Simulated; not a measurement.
# Sb: from a guess to a relaxed structure, part 2 of 3

Aim: relax a trial structure of Sb and see where it ends.

DFT PBE, scalar-relativistic, plane waves, PAW.

### 3 Rough relaxation on the coarse mesh

input.yaml

```yaml
crystal:
  lattice:
    - [-5.66137725, 5.66137725, 3.77132059]
    - [5.66137725, -5.66137725, 3.77132059]
    - [5.66137725, 5.66137725, -3.77132059]
  atoms:
    - { symbol: Sb, position: [0.83326842, 6.0e-08, 0.83326836] }
    - { symbol: Sb, position: [0.1667317, 6.0e-08, 0.16673164] }
    - { symbol: Sb, position: [0.75000006, 0.4167317, 0.66673164] }
    - { symbol: Sb, position: [0.75000006, 0.08326842, 0.33326836] }
    - { symbol: Sb, position: [0.5832683, 0.24999994, 0.33326836] }
    - { symbol: Sb, position: [0.91673158, 0.24999994, 0.66673164] }
    - { symbol: Sb, position: [0.99999994, 0.8332683, 0.83326836] }
    - { symbol: Sb, position: [0.99999994, 0.16673158, 0.16673164] }
basis:
  ecutwfc: 420
kpoints:
  mp_grid: { grid: [4, 4, 4] }
hamiltonian:
  xc: pbe
scf:
  occupations: { method: gaussian, width: 0.1 }
  lower_state_search: "off"
output:
  forces: true
  stress: true
  eigenvalues: true
relax:
  adjacent_minimum: "off"
  f_tol: 0.04
  max_steps: 70
  cell: { stress_tol: 0.4 }
```

The run is started by

```sh
$ dft run input.yaml --threads 1 --pin off --max-ram 2560MiB --backend cpu --events-out ev --progress --plain --runs-dir out
```

Log:

```text
Warning: RAYON_NUM_THREADS=1 ignored (pool sized by the plan → 1); use --threads N
Engine: dft, aarch64-unknown-linux-gnu
Pseudopotentials: kind: paw
Pseudopotential: Sb, paw, valence charge 15, recommended cutoff 420 eV (normal), Sb.paw
Functional definition: PBE
  parameter kappa = 0.804
  parameter beta = 0.06672455060314922
  exchange = pbe_x(kappa = kappa, mu = beta*pi^2/3)
  correlation = pbe_c(beta = beta)
Crystal: 8 atoms, lattice volume = 483.501 Å³
Basis set: ecut = 420 eV, 9501 PW (Γ), exchange–correlation on 120×120×120 points (8 copies of the dense FFT grid, shifted against one another)
Bands: 72, of which v1, the nominal top of the filled ones, is band 60 counted from 1 (59 counted from 0)
Symmetry: 16 space group operations
Space group: I41/amd (ITA 141), of the structure as read, at distance tolerance 7.8e-5 Å
k-points: 13 of 64
Non-local potential: Sb, projectors of the file, l = 0: 2, l = 1: 2, l = 2: 2, l = 3: 2
PAW form: soft (Blöchl's): semilocal exchange-correlation on the pseudo side does not see the compensation charge
PAW one-centre angular grid: Sb, 590 points (default); XC on 64 Gauss nodes
Initial density: superposition of atomic densities (neutral atoms: chi_scale 0, normalization atom), corrected by the library's trained network
Initial wavefunctions: pseudopotential atomic-orbital guess
Functional: x = pbe(κ = 0.804, μ = 0.2195149727645171), c = pbe(β = 0.06672455060314922)
SCF iter   1: F=—  HF=-51869.110531 eV  |F-HF|=—  |Δ(HF+E_count)|=         —  Δρ=2.62e-3  dr2=8.35e-2  ethr=1.77e-3  ⟨swp⟩=8.2  Hψ=3933  notcnv=0  defer=3
preconditioner: auto → LDOS  [metal: Δε(μ)=0.036 eV  Ē_g=7.738 eV  σ=0.100 eV  W_gap=0.19  n_scr=70 (ndim 8)  ℏωp=10.7 eV  f_vac=0.419  D(μ)=7.02/eV (n_scr^D=36)  β→1.0]
SCF iter   2: F=—  HF=-51869.110730 eV  |F-HF|=—  |Δ(HF+E_count)|=   2.00e-4  Δρ=2.64e-3  dr2=4.50e-2  ethr=6.96e-5  ⟨swp⟩=2.0  Hψ=1943  notcnv=0  defer=72
SCF iter   3: F=—  HF=-51869.098818 eV  |F-HF|=—  |Δ(HF+E_count)|=   1.19e-2  Δρ=5.18e-4  dr2=2.33e-3  ethr=3.75e-5  ⟨swp⟩=2.0  Hψ=1683  notcnv=0  defer=72
SCF iter   4: F=—  HF=-51869.098687 eV  |F-HF|=—  |Δ(HF+E_count)|=   1.31e-4  Δρ=1.50e-4  dr2=1.58e-4  ethr=1.94e-6  ⟨swp⟩=3.0  Hψ=1714  notcnv=0  defer=72
SCF iter   5: F=—  HF=-51869.098778 eV  |F-HF|=—  |Δ(HF+E_count)|=   9.09e-5  Δρ=6.99e-5  dr2=3.79e-5  ethr=1.32e-7  ⟨swp⟩=2.0  Hψ=1650  notcnv=0  defer=72
SCF iter   6: F=—  HF=-51869.098887 eV  |F-HF|=—  |Δ(HF+E_count)|=   1.09e-4  Δρ=1.61e-5  dr2=1.60e-6  ethr=3.16e-8  ⟨swp⟩=2.0  Hψ=1667  notcnv=0  defer=63
SCF iter   7: F=-51869.098888 eV  HF=-51869.098888 eV  |F-HF|=3.42e-8  |Δ(HF+E_count)|=   1.59e-6  Δρ=3.08e-6  dr2=5.47e-8  ethr=8.33e-11  ⟨swp⟩=12.2  Hψ=5103  notcnv=0
SCF 1 converged in 7 iterations: F = -51869.098888 eV  dr2 = 5.47e-8
relax step   1: F+E_penalty+E_count = -51869.09888841 eV  Δ(F+E_penalty+E_count) = +0.000e0 eV  max|allowed force component| = 2.603e0 eV/Å  Δτ_max = 0.0000 Å  P = +6.059 GPa  Ω = 483.501 Å³  (7 SCF iters, dr2 threshold 1.00e-7 eV, accepted)
Crystal: 8 atoms, lattice volume = 511.270 Å³
Basis set: ecut = 420 eV, 9973 PW (Γ), exchange–correlation on 120×120×120 points (8 copies of the dense FFT grid, shifted against one another)
Initial density: handed on by an earlier stage of this run
Initial wavefunctions: those handed on with the density
iter 1 solved again at ethr=1.00e-4 eV; its pass at ethr=3.10e-3 eV (dr2=1.20e-1 eV) is discarded
SCF iter   1: F=—  HF=-51873.031992 eV  |F-HF|=—  |Δ(HF+E_count)|=         —  Δρ=5.27e-3  dr2=1.13e-1  ethr=1.00e-4  ⟨swp⟩=2.0  Hψ=4762  notcnv=0
preconditioner: auto → LDOS  [metal: Δε(μ)=0.003 eV  Ē_g=7.059 eV  σ=0.100 eV  W_gap=0.02  n_scr=86 (ndim 8)  ℏωp=10.4 eV  f_vac=0.403  D(μ)=3.86/eV (n_scr^D=16)  β→1.0]
SCF iter   2: F=—  HF=-51873.020567 eV  |F-HF|=—  |Δ(HF+E_count)|=   1.14e-2  Δρ=1.21e-3  dr2=1.08e-2  ethr=9.46e-5  ⟨swp⟩=2.3  Hψ=1352  notcnv=0
SCF iter   3: F=—  HF=-51873.020672 eV  |F-HF|=—  |Δ(HF+E_count)|=   1.05e-4  Δρ=7.55e-4  dr2=4.72e-3  ethr=8.99e-6  ⟨swp⟩=2.0  Hψ=1719  notcnv=0
SCF iter   4: F=—  HF=-51873.019380 eV  |F-HF|=—  |Δ(HF+E_count)|=   1.29e-3  Δρ=2.15e-4  dr2=4.31e-4  ethr=3.94e-6  ⟨swp⟩=3.0  Hψ=1781  notcnv=0
SCF iter   5: F=—  HF=-51873.019309 eV  |F-HF|=—  |Δ(HF+E_count)|=   7.06e-5  Δρ=5.91e-5  dr2=3.79e-5  ethr=3.59e-7  ⟨swp⟩=3.0  Hψ=1776  notcnv=0
SCF iter   6: F=—  HF=-51873.019302 eV  |F-HF|=—  |Δ(HF+E_count)|=   7.50e-6  Δρ=1.79e-5  dr2=2.38e-6  ethr=3.16e-8  ⟨swp⟩=3.0  Hψ=1775  notcnv=0
SCF iter   7: F=-51873.019301 eV  HF=-51873.019301 eV  |F-HF|=1.26e-8  |Δ(HF+E_count)|=   5.34e-7  Δρ=2.89e-6  dr2=7.46e-8  ethr=6.67e-10  ⟨swp⟩=7.3  Hψ=3653  notcnv=0
SCF 2 converged in 7 iterations: F = -51873.019301 eV  dr2 = 7.46e-8
relax step   2: F+E_penalty+E_count = -51873.01930145 eV  Δ(F+E_penalty+E_count) = -3.920e0 eV  max|allowed force component| = 1.390e0 eV/Å  Δτ_max = 0.1950 Å  P = +0.308 GPa  Ω = 511.270 Å³  energy of the carried Pulay correction = -3.155e-3 eV  (7 SCF iters, dr2 threshold 8.00e-7 eV, accepted)
Crystal: 8 atoms, lattice volume = 489.550 Å³
Basis set: ecut = 420 eV, 9573 PW (Γ), exchange–correlation on 120×120×120 points (8 copies of the dense FFT grid, shifted against one another)
iter 1 solved again at ethr=1.55e-4 eV; its pass at ethr=3.10e-3 eV (dr2=1.87e-1 eV) is discarded
SCF iter   1: F=—  HF=-51874.212720 eV  |F-HF|=—  |Δ(HF+E_count)|=         —  Δρ=6.11e-3  dr2=1.88e-1  ethr=1.55e-4  ⟨swp⟩=2.0  Hψ=4521  notcnv=0
preconditioner: auto → Resta (q_TF=auto, 2.158 Å⁻¹)  ε∞=3.5  [insulator: Δε(μ)=0.422 eV  Ē_g=6.687 eV  σ=0.100 eV  W_gap=1.00  n_scr=70 (ndim 8)  ℏωp=10.6 eV  f_vac=0.346  D(μ)=0.01/eV (n_scr^D=0)  ε∞_Penn≈3.5]
SCF iter   2: F=—  HF=-51874.176292 eV  |F-HF|=—  |Δ(HF+E_count)|=   3.64e-2  Δρ=3.41e-3  dr2=5.94e-2  ethr=1.55e-4  ⟨swp⟩=1.3  Hψ=941  notcnv=0
SCF iter   3: F=—  HF=-51874.167432 eV  |F-HF|=—  |Δ(HF+E_count)|=   8.86e-3  Δρ=4.44e-4  dr2=1.69e-3  ethr=4.95e-5  ⟨swp⟩=2.0  Hψ=1192  notcnv=0
SCF iter   4: F=—  HF=-51874.168125 eV  |F-HF|=—  |Δ(HF+E_count)|=   6.92e-4  Δρ=1.61e-4  dr2=3.13e-4  ethr=1.41e-6  ⟨swp⟩=2.0  Hψ=1106  notcnv=0
SCF iter   5: F=—  HF=-51874.168421 eV  |F-HF|=—  |Δ(HF+E_count)|=   2.96e-4  Δρ=4.36e-5  dr2=2.29e-5  ethr=2.61e-7  ⟨swp⟩=2.0  Hψ=1192  notcnv=0
SCF iter   6: F=—  HF=-51874.168446 eV  |F-HF|=—  |Δ(HF+E_count)|=   2.50e-5  Δρ=1.54e-5  dr2=2.25e-6  ethr=1.91e-8  ⟨swp⟩=3.0  Hψ=1888  notcnv=0
SCF iter   7: F=-51874.168448 eV  HF=-51874.168448 eV  |F-HF|=2.81e-7  |Δ(HF+E_count)|=   2.10e-6  Δρ=4.76e-6  dr2=2.21e-7  ethr=6.67e-10  ⟨swp⟩=8.1  Hψ=3712  notcnv=0
SCF 3 converged in 7 iterations: F = -51874.168448 eV  dr2 = 2.21e-7
relax step   3: F+E_penalty+E_count = -51874.16844810 eV  Δ(F+E_penalty+E_count) = -1.149e0 eV  max|allowed force component| = 4.209e-1 eV/Å  Δτ_max = 0.1947 Å  P = -2.253 GPa  Ω = 489.550 Å³  energy of the carried Pulay correction = -7.026e-4 eV  (7 SCF iters, dr2 threshold 8.00e-7 eV, accepted)
[... 11 lines left out ...]
relax step   4: F+E_penalty+E_count = -51874.78003568 eV  Δ(F+E_penalty+E_count) = -6.116e-1 eV  max|allowed force component| = 2.684e-1 eV/Å  Δτ_max = 0.0644 Å  P = -0.922 GPa  Ω = 423.892 Å³  energy of the carried Pulay correction = +7.426e-3 eV  (6 SCF iters, dr2 threshold 8.00e-7 eV, accepted)
[... 11 lines left out ...]
relax step   5: F+E_penalty+E_count = -51874.89731230 eV  Δ(F+E_penalty+E_count) = -1.173e-1 eV  max|allowed force component| = 1.833e-1 eV/Å  Δτ_max = 0.0694 Å  P = +0.888 GPa  Ω = 374.713 Å³  energy of the carried Pulay correction = +1.433e-2 eV  (6 SCF iters, dr2 threshold 8.00e-7 eV, accepted)
[... 10 lines left out ...]
relax step   6: F+E_penalty+E_count = -51874.92813855 eV  Δ(F+E_penalty+E_count) = -3.083e-2 eV  max|allowed force component| = 6.931e-2 eV/Å  Δτ_max = 0.0102 Å  P = -0.098 GPa  Ω = 390.616 Å³  energy of the carried Pulay correction = +1.201e-2 eV  (5 SCF iters, dr2 threshold 8.00e-7 eV, accepted)
[... 10 lines left out ...]
relax step   7: F+E_penalty+E_count = -51874.92969118 eV  Δ(F+E_penalty+E_count) = -1.553e-3 eV  max|allowed force component| = 8.840e-3 eV/Å  Δτ_max = 0.0073 Å  P = +0.003 GPa  Ω = 390.494 Å³  energy of the carried Pulay correction = +1.203e-2 eV  (5 SCF iters, dr2 threshold 3.00e-7 eV, accepted)
Initial wavefunctions: pseudopotential atomic-orbital guess (no wavefunctions were taken with the density)
iter 1 solved again at ethr=6.21e-7 eV; its pass at ethr=3.10e-3 eV (dr2=7.45e-4 eV) is discarded
SCF iter   1: F=—  HF=-51874.920505 eV  |F-HF|=—  |Δ(HF+E_count)|=         —  Δρ=1.35e-4  dr2=7.56e-6  ethr=6.21e-7  ⟨swp⟩=3.0  Hψ=5948  notcnv=0
preconditioner: auto → Resta (q_TF=auto, 2.241 Å⁻¹)  ε∞=3.8  [insulator: Δε(μ)=1.071 eV  Ē_g=7.135 eV  σ=0.100 eV  W_gap=1.00  n_scr=70 (ndim 8)  ℏωp=11.9 eV  f_vac=0.261  D(μ)=0.00/eV (n_scr^D=0)  ε∞_Penn≈3.8]
SCF iter   2: F=—  HF=-51874.920402 eV  |F-HF|=—  |Δ(HF+E_count)|=   1.03e-4  Δρ=7.09e-5  dr2=2.15e-6  ethr=6.30e-9  ⟨swp⟩=2.0  Hψ=1196  notcnv=0
SCF iter   3: F=—  HF=-51874.920412 eV  |F-HF|=—  |Δ(HF+E_count)|=   9.36e-6  Δρ=4.14e-6  dr2=2.49e-8  ethr=1.79e-9  ⟨swp⟩=2.9  Hψ=1700  notcnv=0
SCF iter   4: F=—  HF=-51874.920412 eV  |F-HF|=—  |Δ(HF+E_count)|=   2.51e-8  Δρ=1.31e-6  dr2=5.22e-9  ethr=4.27e-12  ⟨swp⟩=7.2  Hψ=3642  notcnv=0
SCF iter   5: F=-51874.920412 eV  HF=-51874.920412 eV  |F-HF|=3.27e-10  |Δ(HF+E_count)|=   2.51e-9  Δρ=1.72e-7  dr2=1.81e-10  ethr=4.27e-12  ⟨swp⟩=4.0  Hψ=2808  notcnv=0
SCF 8 converged in 5 iterations: F = -51874.920412 eV  dr2 = 1.81e-10
relax step   8: F+E_penalty+E_count = -51874.92041163 eV  Δ(F+E_penalty+E_count) = +9.280e-3 eV  max|allowed force component| = 9.218e-3 eV/Å  Δτ_max = 0.0000 Å  P = -0.009 GPa  Ω = 390.494 Å³  stress off target by 3.03e-2 GPa  SCF on the basis re-selected at this cell (its energy is not comparable with the rows above)  (5 SCF iters)
basis re-selected at this cell: Δ(F+E_penalty+E_count) = +9.280e-3 eV, ΔP = -0.012 GPa vs the last step (what re-selecting the basis moved, of the pressure what is left beyond the Pulay correction that the steps carried, after the strain that the cell walked since its last selection, with what the two solves' SCF thresholds leave and, on support functions, any second-order correction that the steps lacked; it is no measure of the basis error at this ecutwfc). This SCF's stress stands 3.03e-2 GPa from its target on what of the cell is left free (relax.cell.stress_tol is 4.00e-1 GPa) and its largest allowed force component is 9.22e-3 eV/Å (relax.f_tol is 4.00e-2 eV/Å): within both
SCF converged after 5 iterations
Free energy (F): -51874.920412 eV
Harris-Foulkes:  -51874.920412 eV  (|F-HF|=3.27e-10)
Internal energy: -51874.920412 eV  (E = F + TS)
E sigma→0 (E₀):  -51874.920412 eV
Fermi energy:    4.518639 eV
--- Per-component energies (eV) ---
  E_band       = -1970.740965
  E_kinetic    = 1649.753422
  E_local      = -18245.457620  (includes V_loc(G=0)·N_el)
  E_nonlocal   = 2896.663499
  E_hartree    = 8222.436577
  E_xc         = -1102.478716
  E_vxc        = -762.481040  (∫ρ·V_xc dr)
  E_paw        = -36601.859346  (= ΣΔE_a)
  E_vpaw       = -3954.090947  (= ΣTr[D̂ρ^β])
  E_aug_tail   = -0.000012  (compensation charges beyond the density's cutoff)
  E_ewald      = -8693.978216
  E_smearing   = -0.000000  (= −TS)
  E_closure    = 0.000000  (closes the sum)
  Σ components = -51874.920412   (vs F -51874.920412, Δ=0.00e0)
--- Forces (eV/Å), atoms counted from 1 ---
  atom   1  Sb     0.00000000    -0.00023155    -0.00921815
  atom   2  Sb     0.00000000     0.00023155    -0.00921815
  atom   3  Sb     0.00023155    -0.00000000    -0.00921815
  atom   4  Sb    -0.00023155     0.00000000    -0.00921815
  atom   5  Sb     0.00000000    -0.00023155     0.00921815
  atom   6  Sb     0.00000000     0.00023155     0.00921815
  atom   7  Sb    -0.00023155    -0.00000000     0.00921815
  atom   8  Sb     0.00023155    -0.00000000     0.00921815
  max |Σ_I F_I| component: 2.11e-17 eV/Å
--- Stress (GPa, compression-positive) ---
       -0.028202      -0.000000       0.000000
       -0.000000      -0.028202       0.000000
       -0.000000       0.000000       0.030299
  P = ⅓ Tr σ = -0.0087 GPa (-0.087 kbar)
--- Band table (eV; the first three rows and the last of 13) ---
  k-point 0: bands = ["-24.5505", "-24.5453", "-24.5443", "-24.5435", "-24.5435", "-24.4859", "-24.4820", "-24.4820", "-24.4798", "-24.4763", "-24.4717", "-24.4536", "-24.4440", "-24.4440", "-24.4404", "-24.4404", "-24.4370", "-24.4370", "-24.4165", "-24.4111", "-24.4005", "-24.4005", "-24.3903", "-24.3903", "-24.3877", "-24.3831", "-24.3831", "-24.3824", "-24.3774", "-24.3768", "-24.3735", "-24.3674", "-24.3445", "-24.3445", "-24.3384", "-24.3099", "-24.3049", "-24.2953", "-24.2953", "-24.2897", "-7.1810", "-5.5056", "-5.4200", "-5.4200", "-3.6344", "-3.5270", "-3.5270", "-1.9661", "0.4548", "1.0972", "1.5802", "1.7266", "2.1570", "2.1570", "2.2735", "2.2735", "2.8997", "3.2101", "3.7165", "3.7165", "5.5174", "5.7186", "5.7186", "6.7498", "6.7498", "6.8655", "7.0509", "7.4165", "7.4297", "7.4297", "7.7512", "7.8100"]
  k-point 1: bands = ["-24.5498", "-24.5463", "-24.5440", "-24.5433", "-24.5381", "-24.5011", "-24.4856", "-24.4832", "-24.4738", "-24.4704", "-24.4689", "-24.4522", "-24.4439", "-24.4438", "-24.4403", "-24.4378", "-24.4355", "-24.4345", "-24.4208", "-24.4135", "-24.4126", "-24.4001", "-24.3969", "-24.3949", "-24.3946", "-24.3858", "-24.3789", "-24.3768", "-24.3728", "-24.3692", "-24.3670", "-24.3585", "-24.3476", "-24.3407", "-24.3388", "-24.3092", "-24.3056", "-24.3018", "-24.2947", "-24.2909", "-7.0605", "-6.1560", "-5.2934", "-4.7328", "-4.3300", "-3.6755", "-2.8167", "-2.0234", "0.6808", "1.0921", "1.4541", "1.4782", "2.0604", "2.1309", "2.4736", "2.6175", "2.7074", "3.2427", "3.3020", "3.5732", "5.8027", "5.9327", "6.0677", "6.1094", "6.5197", "6.6044", "7.0991", "7.2485", "7.3007", "7.3370", "7.5662", "8.0516"]
  k-point 2: bands = ["-24.5481", "-24.5481", "-24.5436", "-24.5436", "-24.5229", "-24.5229", "-24.4846", "-24.4846", "-24.4683", "-24.4683", "-24.4596", "-24.4596", "-24.4482", "-24.4482", "-24.4318", "-24.4318", "-24.4312", "-24.4312", "-24.4296", "-24.4296", "-24.4059", "-24.4059", "-24.3985", "-24.3985", "-24.3917", "-24.3917", "-24.3775", "-24.3775", "-24.3677", "-24.3677", "-24.3564", "-24.3564", "-24.3470", "-24.3470", "-24.3193", "-24.3193", "-24.3074", "-24.3074", "-24.2931", "-24.2931", "-6.7084", "-6.7084", "-4.9210", "-4.9210", "-4.0994", "-4.0994", "-2.2667", "-2.2667", "1.3265", "1.3265", "1.3494", "1.3494", "1.4279", "1.4279", "2.9065", "2.9065", "2.9218", "2.9218", "3.4211", "3.4211", "5.7300", "5.7300", "6.0141", "6.0141", "6.3425", "6.3425", "7.2088", "7.2088", "7.4331", "7.4331", "7.7003", "7.7003"]
  k-point 12: bands = ["-24.5481", "-24.5481", "-24.5430", "-24.5430", "-24.5172", "-24.5172", "-24.4848", "-24.4848", "-24.4728", "-24.4728", "-24.4630", "-24.4630", "-24.4530", "-24.4530", "-24.4428", "-24.4428", "-24.4280", "-24.4280", "-24.4204", "-24.4204", "-24.4176", "-24.4176", "-24.3876", "-24.3876", "-24.3802", "-24.3802", "-24.3791", "-24.3791", "-24.3650", "-24.3650", "-24.3534", "-24.3534", "-24.3516", "-24.3516", "-24.3204", "-24.3204", "-24.3074", "-24.3074", "-24.2967", "-24.2967", "-6.5587", "-6.5587", "-5.5166", "-5.5166", "-3.3749", "-3.3749", "-2.4399", "-2.4399", "0.7103", "0.7103", "1.5754", "1.5754", "2.2571", "2.2571", "2.4455", "2.4455", "3.0867", "3.0867", "3.2139", "3.2139", "5.2087", "5.2087", "5.6320", "5.6320", "6.4864", "6.4864", "6.6010", "6.6010", "8.0918", "8.0918", "8.3391", "8.3391"]
--- Relaxed structure (7 steps of the walk, 7 accepted, 1 SCFs on fresh bases) ---
  F+E_penalty+E_count = -51874.92041163 eV   max|allowed force component| = 9.218e-3 eV/Å   (the final SCF, on the basis selected at the relaxed cell)
  cell:  # Å, volume = 390.4942 Å³
    - [-5.21121255389721, 5.21121255389721, 3.5948191439865154]
    - [5.21121255389721, -5.21121255389721, 3.5948191439865154]
    - [5.21121255389721, 5.21121255389721, -3.5948191439865154]
  atoms:
    - { symbol: Sb, position: [0.7560332484018092, -0.0544421950685343, 0.8104754434703435] }
    - { symbol: Sb, position: [0.13508236146112235, -0.05444219506853431, 0.18952455652965663] }
    - { symbol: Sb, position: [0.6955578049314656, 0.38508236146112235, 0.6895245565296564] }
    - { symbol: Sb, position: [0.6955578049314655, 0.006033248401809077, 0.3104754434703432] }
    - { symbol: Sb, position: [0.6149176385388776, 0.30444219506853426, 0.31047544347034334] }
    - { symbol: Sb, position: [0.9939667515981908, 0.30444219506853426, 0.6895245565296565] }
    - { symbol: Sb, position: [1.054442195068534, 0.8649176385388775, 0.8104754434703434] }
    - { symbol: Sb, position: [1.0544421950685343, 0.24396675159819098, 0.1895245565296566] }
```

Wall time 2.8 min (1 thread of Arm Neoverse V2, shared host); peak memory 0.8 GiB.

Step by step:

```
step  E - E(step 1) (eV/cell)  largest force component (eV/Å)  pressure (GPa)  volume (Å³)
   1                   0.0000                          2.6030            6.06       483.50
   2                  -3.9204                          1.3900            0.31       511.27
   3                  -5.0696                          0.4209           -2.25       489.55
   4                  -5.6811                          0.2684           -0.92       423.89
   5                  -5.7984                          0.1833            0.89       374.71
   6                  -5.8293                          0.0693           -0.10       390.62
   7                  -5.8308                          0.0088            0.00       390.49
   8                  -5.8215                          0.0092           -0.01       390.49
```

Step 1 is the start. Step 8 repeats the geometry before it on a plane-wave basis chosen anew for that cell, so its energy need not be comparable with the rows above.

Lengths and angles in the start's conventional setting:

|  | before | after | change |
| --- | --- | --- | --- |
| a (Å) | 11.323 | 10.422 | -8.0 % |
| b (Å) | 11.323 | 10.422 | -8.0 % |
| c (Å) | 7.543 | 7.190 | -4.7 % |
| volume (Å³/atom) | 60.44 | 48.81 | -19.2 % |
| shortest distance (Å) | 2.667 | 2.872 | +7.7 % |
| space group (0.01 Å) | I4_1/amd | I4_1/amd | same |

The run keeps the 16 symmetry operations of the start, so it could not have lowered the symmetry.

[end of part 2 of 3]
